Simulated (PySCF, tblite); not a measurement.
# CH₉AsOSi₂: geometry, infrared bands and NMR shifts

Aim: predict the infrared bands and NMR shifts of CH₉AsOSi₂ (`C[AsH][SiH2]O[SiH3]`).

Programs: tblite 0.8.0 and PySCF 2.14.0, with density-fitted response routines of our own. Each step states its level of theory. These are calculated values for one molecule in the gas phase, unless marked as measured. Atoms count from 0, in the outputs and in this text.

### Step 1. Starting geometry

14 atoms, charge 0, multiplicity 1; geometry from: force field or distance geometry start.

Bonds of the start (Å): C0–As1 1.97, As1–Si2 2.31, Si2–O3 1.71, O3–Si4 1.72, C0–H5 1.10, C0–H6 1.12, C0–H7 1.11, As1–H8 1.55, Si2–H9 1.48, Si2–H10 1.48, Si4–H11 1.47, Si4–H12 1.47, Si4–H13 1.47.

### Step 2. Geometry optimisation with GFN2-xTB

What the job is given:

```
{"job": {"kind": "relax", "xc": "GFN2-xTB", "basis": "xTB"}, "charge": 0, "multiplicity": 1}
C      2.476700     0.551800    -0.519600
As     1.567200    -1.048800    -1.232100
Si    -0.514200    -0.342900    -0.517400
O     -0.599200    -0.414600     1.187100
Si    -2.157100     0.164200     1.634700
H      3.518800     0.561900    -0.861500
H      1.961400     1.472400    -0.893400
H      2.447500     0.543900     0.594700
H      1.399100    -0.424700    -2.640600
H     -0.729900     1.045200    -0.970600
H     -1.549000    -1.215100    -1.119500
H     -2.318700     1.558800     1.190000
H     -2.302900     0.119600     3.099900
H     -3.200600    -0.676600     1.026100
```

Started as:

```sh
$ OMP_NUM_THREADS=1 python probes_run.py task.json out
```

The driver reads the jobs from task.json and runs them one after another.

The log of the run:

```text
step      E/eV     max force
  0    -454.61101    2.804
  1    -454.75719    1.948
  2    -454.87763    1.206
  3    -454.91239    0.764
  4    -454.96518    0.437
  5    -454.97868    0.397
  6    -455.01372    0.305
  7    -455.02546    0.348
  8    -455.04377    0.381
  9    -455.06179    0.409
 10    -455.08854    0.413
 11    -455.11365    0.393
 12    -455.13237    0.270
 13    -455.14328    0.268
 14    -455.15567    0.284
 15    -455.17053    0.415
 16    -455.18510    0.380
 17    -455.19840    0.382
 18    -455.21015    0.268
 19    -455.21856    0.234
 20    -455.22472    0.214
 21    -455.23138    0.322
 22    -455.24010    0.388
 23    -455.24985    0.348
 24    -455.25769    0.221
 25    -455.26230    0.129
 26    -455.26452    0.118
 27    -455.26598    0.138
 28    -455.26744    0.098
 29    -455.26855    0.074
 30    -455.26909    0.059
 31    -455.26965    0.068
 32    -455.27038    0.068
 33    -455.27094    0.056
 34    -455.27129    0.047
 35    -455.27156    0.042
 36    -455.27190    0.054
 37    -455.27241    0.072
 38    -455.27314    0.110
 39    -455.27411    0.126
 40    -455.27525    0.105
 41    -455.27628    0.069
 42    -455.27692    0.045
 43    -455.27729    0.040
 44    -455.27764    0.048
 45    -455.27816    0.062
 46    -455.27890    0.080
 47    -455.27968    0.064
 48    -455.28028    0.065
 49    -455.28070    0.056
 50    -455.28111    0.057
 51    -455.28161    0.064
 52    -455.28201    0.042
 53    -455.28224    0.041
 54    -455.28238    0.034
 55    -455.28252    0.030
 56    -455.28267    0.035
 57    -455.28279    0.027
 58    -455.28288    0.027
 59    -455.28296    0.027
 60    -455.28308    0.029
 61    -455.28328    0.041
 62    -455.28361    0.051
 63    -455.28406    0.052
 64    -455.28446    0.047
 65    -455.28473    0.032
 66    -455.28492    0.033
 67    -455.28506    0.037
 68    -455.28531    0.041
 69    -455.28586    0.048
 70    -455.28624    0.050
 71    -455.28655    0.039
 72    -455.28672    0.026
 73    -455.28684    0.028
 74    -455.28695    0.026
 75    -455.28702    0.019
 76    -455.28706    0.031
 77    -455.28709    0.017
 78    -455.28713    0.015
 79    -455.28721    0.014
 80    -455.28724    0.012
 81    -455.28726    0.010
```

Hardware: 1 thread of Arm Neoverse N1, shared host.

Along the way: (not every step is listed)

| step | energy from step 0 (eV) | largest force (eV/Å) |
| --- | --- | --- |
| 0 | 0.0000 | 2.8042 |
| 1 | -0.1462 | 1.9484 |
| 2 | -0.2666 | 1.2061 |
| 3 | -0.3014 | 0.7640 |
| 4 | -0.3542 | 0.4375 |
| 5 | -0.3677 | 0.3973 |
| 6 | -0.4027 | 0.3053 |
| 7 | -0.4144 | 0.3476 |
| 8 | -0.4328 | 0.3812 |
| 14 | -0.5447 | 0.2838 |
| 20 | -0.6137 | 0.2143 |
| 26 | -0.6535 | 0.1182 |
| 32 | -0.6594 | 0.0682 |
| 38 | -0.6621 | 0.1102 |
| 44 | -0.6666 | 0.0478 |
| 50 | -0.6701 | 0.0574 |
| 56 | -0.6717 | 0.0346 |
| 62 | -0.6726 | 0.0512 |
| 68 | -0.6743 | 0.0408 |
| 74 | -0.6759 | 0.0260 |
| 76 | -0.6760 | 0.0312 |
| 77 | -0.6761 | 0.0171 |
| 78 | -0.6761 | 0.0153 |
| 79 | -0.6762 | 0.0140 |
| 80 | -0.6762 | 0.0124 |
| 81 | -0.6762 | 0.0099 |

Distances of close pairs at the start and the end, largest changes first:

```csv
bond,before (Å),after (Å),change (Å)
O3–Si4,1.721,1.618,-0.103
Si2–O3,1.708,1.631,-0.077
As1–H8,1.550,1.512,-0.038
C0–H6,1.119,1.088,-0.031
C0–H7,1.115,1.090,-0.025
Si4–H12,1.473,1.460,-0.014
Si2–H10,1.481,1.469,-0.013
Si4–H13,1.472,1.461,-0.011
```

The end geometry stands in the next job.

### Step 3. Harmonic vibrations with GFN2-xTB

What the job is given:

```
{"job": {"kind": "ir", "xc": "GFN2-xTB", "basis": "xTB"}, "charge": 0, "multiplicity": 1}
C      2.451928     0.607377    -0.432491
As     1.532959    -1.090694    -0.878304
Si    -0.616842    -0.236000    -0.917299
O     -1.035553    -0.161575     0.657253
Si    -2.167209     0.156560     1.768800
H      3.531250     0.499988    -0.545647
H      2.116480     1.433170    -1.057182
H      2.245312     0.850700     0.609666
H      1.675966    -0.923922    -2.373873
H     -0.781393     1.127269    -1.450988
H     -1.610369    -1.078635    -1.595470
H     -2.495836     1.579119     1.688741
H     -1.507307    -0.201244     3.020585
H     -3.340062    -0.667127     1.484042
```

The log of the run:

```text
mode    cm-1     km/mol
  1      11.6      0.14
  2      23.2      0.56
  3      62.7      0.68
  4      75.9      1.53
  5     116.5      2.91
  6     148.7      0.86
  7     169.3      1.43
  8     377.5      6.22
  9     430.8     30.34
 10     558.5     39.36
 11     571.9      1.78
 12     579.5     11.37
 13     621.6    109.10
 14     631.4    110.12
 15     655.4     12.27
 16     664.5      7.74
 17     735.2    687.20
 18     764.1    199.01
 19     783.5     78.97
 20     806.0    378.30
 21     821.6    217.79
 22     828.2    191.31
 23     890.2     85.91
 24    1064.2    608.55
 25    1308.9      2.47
 26    1458.4      1.14
 27    1464.9      3.04
 28    1858.9    809.07
 29    2142.7    330.87
 30    2189.1    224.29
 31    2255.4    432.59
 32    2271.6    336.70
 33    2286.9    156.73
 34    2975.4     44.27
 35    2985.9     24.60
 36    2990.8     20.30
```

Hardware: 1 thread of Arm Neoverse N1, shared host.

Which atoms move in the most intense modes:

| cm⁻¹ | km/mol | atoms |
| --- | --- | --- |
| 735 | 687.2 | H9 36 %, H10 31 %, Si2 14 %, H8 11 % |
| 806 | 378.3 | H9 35 %, H10 33 % |
| 1064 | 608.5 | O3 78 %, Si4 10 % |
| 1859 | 809.1 | H8 99 % |
| 2143 | 330.9 | H9 88 % |
| 2189 | 224.3 | H10 89 % |
| 2255 | 432.6 | H11 72 %, H13 23 % |
| 2272 | 336.7 | H13 66 %, H11 19 %, H12 11 % |

### Step 4. NMR shieldings: PBE0/pcSseg-1

The job, as its differences from that of step 3:

```diff
@@ -1,2 +1,2 @@
-{"job": {"kind": "ir", "xc": "GFN2-xTB", "basis": "xTB"}, "charge": 0, "multiplicity": 1}
+{"job": {"kind": "nmr", "xc": "PBE0", "basis": "pcSseg-1"}, "charge": 0, "multiplicity": 1}
 C      2.451928     0.607377    -0.432491
```

Level: GIAO PBE0/pcSseg-1 NMR shielding, non-relativistic, gas phase.

The log of the run:

```text
coarse grid: 52768 points
cycle   1  E = -2932.6250703863  dE = -5.577e-01  |g| = 1.029e+00  |ddm| = 3.428e+00
cycle   2  E = -2932.3945948687  dE =  2.305e-01  |g| = 1.415e+00  |ddm| = 1.715e+00
cycle   3  E = -2932.7404326524  dE = -3.458e-01  |g| = 2.476e-01  |ddm| = 1.366e+00
cycle   4  E = -2932.7505605954  dE = -1.013e-02  |g| = 5.619e-02  |ddm| = 1.894e-01
cycle   5  E = -2932.7508720037  dE = -3.114e-04  |g| = 1.697e-02  |ddm| = 5.301e-02
cycle   6  E = -2932.7509440638  dE = -7.206e-05  |g| = 3.820e-03  |ddm| = 2.012e-02
cycle   7  E = -2932.7509476256  dE = -3.562e-06  |g| = 8.765e-04  |ddm| = 3.671e-03
final grid: 107696 points
cycle   8  E = -2932.7509547628  dE = -2.593e-08  |g| = 9.910e-04  |ddm| = 2.359e-03
cycle   9  E = -2932.7509547122  dE =  5.059e-08  |g| = 1.165e-03  |ddm| = 2.111e-03
cycle  10  E = -2932.7509549283  dE = -2.161e-07  |g| = 7.104e-05  |ddm| = 1.055e-03
cycle  11  E = -2932.7509549297  dE = -1.416e-09  |g| = 2.020e-05  |ddm| = 9.681e-05
cycle  12  E = -2932.7509549298  dE = -8.231e-11  |g| = 3.031e-06  |ddm| = 1.433e-05
converged SCF energy = -2932.7509549298

GIAO shielding tensors (ppm)
atom      isotropic    diamagn.    paramagn.     s11        s22        s33       span
  0 C      186.763     249.056     -62.293    177.578    187.422    195.289     17.710
  1 As    1795.686    2878.544   -1082.858   1652.664   1782.747   1951.648    298.984
  2 Si     350.413     879.802    -529.390    282.002    351.687    417.548    135.546
  3 O      330.685     400.121     -69.436    249.424    362.424    380.205    130.781
  4 Si     389.136     879.856    -490.720    350.211    353.425    463.772    113.561
  5 H       30.560      28.280       2.280     24.450     27.454     39.777     15.327
  6 H       30.209      30.516      -0.307     24.199     27.840     38.589     14.390
  7 H       30.767      31.217      -0.450     25.033     28.560     38.708     13.675
  8 H       29.412      30.002      -0.590     22.184     24.600     41.452     19.267
  9 H       25.888      30.184      -4.296     21.638     25.374     30.653      9.015
 10 H       25.942      29.176      -3.235     21.859     24.933     31.033      9.174
 11 H       26.625      29.204      -2.579     23.157     25.017     31.701      8.545
 12 H       26.630      29.337      -2.707     22.739     25.287     31.864      9.125
 13 H       26.614      28.613      -1.999     23.185     24.903     31.753      8.569
```

Run time: 46 s. Hardware: 1 thread of Arm Neoverse N1, shared host; peak memory 0.83 GiB.

The references, computed at this level on geometries of the same kind, shield at (ppm): ¹H TMS 31.72, ¹³C TMS 186.9, ²⁹Si TMS 349.2, ¹⁷O H2O 336.1, ⁷⁵As AsH3 1989. Their shielding less the atom's gives the shift. The references are single molecules in the gas phase, so shifts against H2O, NH3, PH3, H3PO4 or CFCl3 are not on the usual liquid scales and can be off by tens of ppm. Shifts against hydride references such as AlH4− lie on their own scale. Atoms listed in one row are averaged.

| atoms | environment | σ (ppm) | δ (ppm) |
| --- | --- | --- | --- |
| C0 | methyl carbon bonded to As | 186.8 | 0.2 |
| H9, H10 | hydrogen on a silicon bonded to As, O | 25.91 | 5.80 |
| H11, H12, H13 | hydrogen on a silicon bonded to O | 26.62 | 5.09 |
| H8 | hydrogen on an arsenic bonded to C, Si | 29.41 | 2.30 |
| H5, H6, H7 | hydrogen on a methyl carbon bonded to As | 30.51 | 1.20 |
| As1 | arsenic bonded to C, Si, H | 1796 | 193 |
| Si2 | silicon bonded to As, O, 2 H | 350.4 | -1.3 |
| Si4 | silicon bonded to O, 3 H | 389.1 | -40.0 |
| O3 | oxygen bonded to 2 Si | 330.7 | 5.4 |

Charges from the same density, by scheme (e):

| atoms | Mulliken | IAO | Hirshfeld | ESP fit |
| --- | --- | --- | --- | --- |
| C0 | -0.43 | -0.60 | -0.17 | -0.05 |
| As1 | -0.28 | 0.10 | 0.08 | -0.26 |
| Si2 | 0.82 | 0.80 | 0.33 | 0.50 |
| O3 | -0.75 | -0.89 | -0.31 | -0.36 |
| Si4 | 0.74 | 0.89 | 0.39 | 0.57 |

Mayer bond orders: C0–As1 1.03, As1–Si2 0.92, Si2–O3 0.90, O3–Si4 0.93.

### Step 5. Summary of results

| quantity | value |
| --- | --- |
| strongest single infrared mode (GFN2-xTB) | 1859 cm⁻¹, 809 km/mol |
| zero-point energy (GFN2-xTB) | 55.2 kcal/mol |
| ¹³C shifts against TMS (PBE0/pcSseg-1) | 0.2 ppm |
| ¹H shifts against TMS (PBE0/pcSseg-1, means over atoms taken as alike) | 5.80, 5.09, 2.30, 1.20 ppm |
| ⁷⁵As shifts against AsH3 (PBE0/pcSseg-1) | 193 ppm |
| ²⁹Si shifts against TMS (PBE0/pcSseg-1) | -1.3, -40.0 ppm |
| ¹⁷O shifts against H2O (PBE0/pcSseg-1) | 5.4 ppm |

**Reading.** Relaxing lowered the energy by 0.676 eV in 81 steps; the close pair that moved most is O3–Si4, from 1.721 to 1.618 Å. All 36 modes are real, so the xTB geometry is a minimum. The strongest single mode, at 1859 cm⁻¹, moves mainly H8. Unscaled tight-binding wavenumbers are off by several per cent, some by more. Its intensities can rank the bands wrongly. At PBE0/pcSseg-1: Shielding is most anisotropic at As1 (span 299 ppm, paramagnetic term -1083 ppm). Spin-orbit coupling is left out, which matters for shieldings and couplings at and beside the heavy atoms.
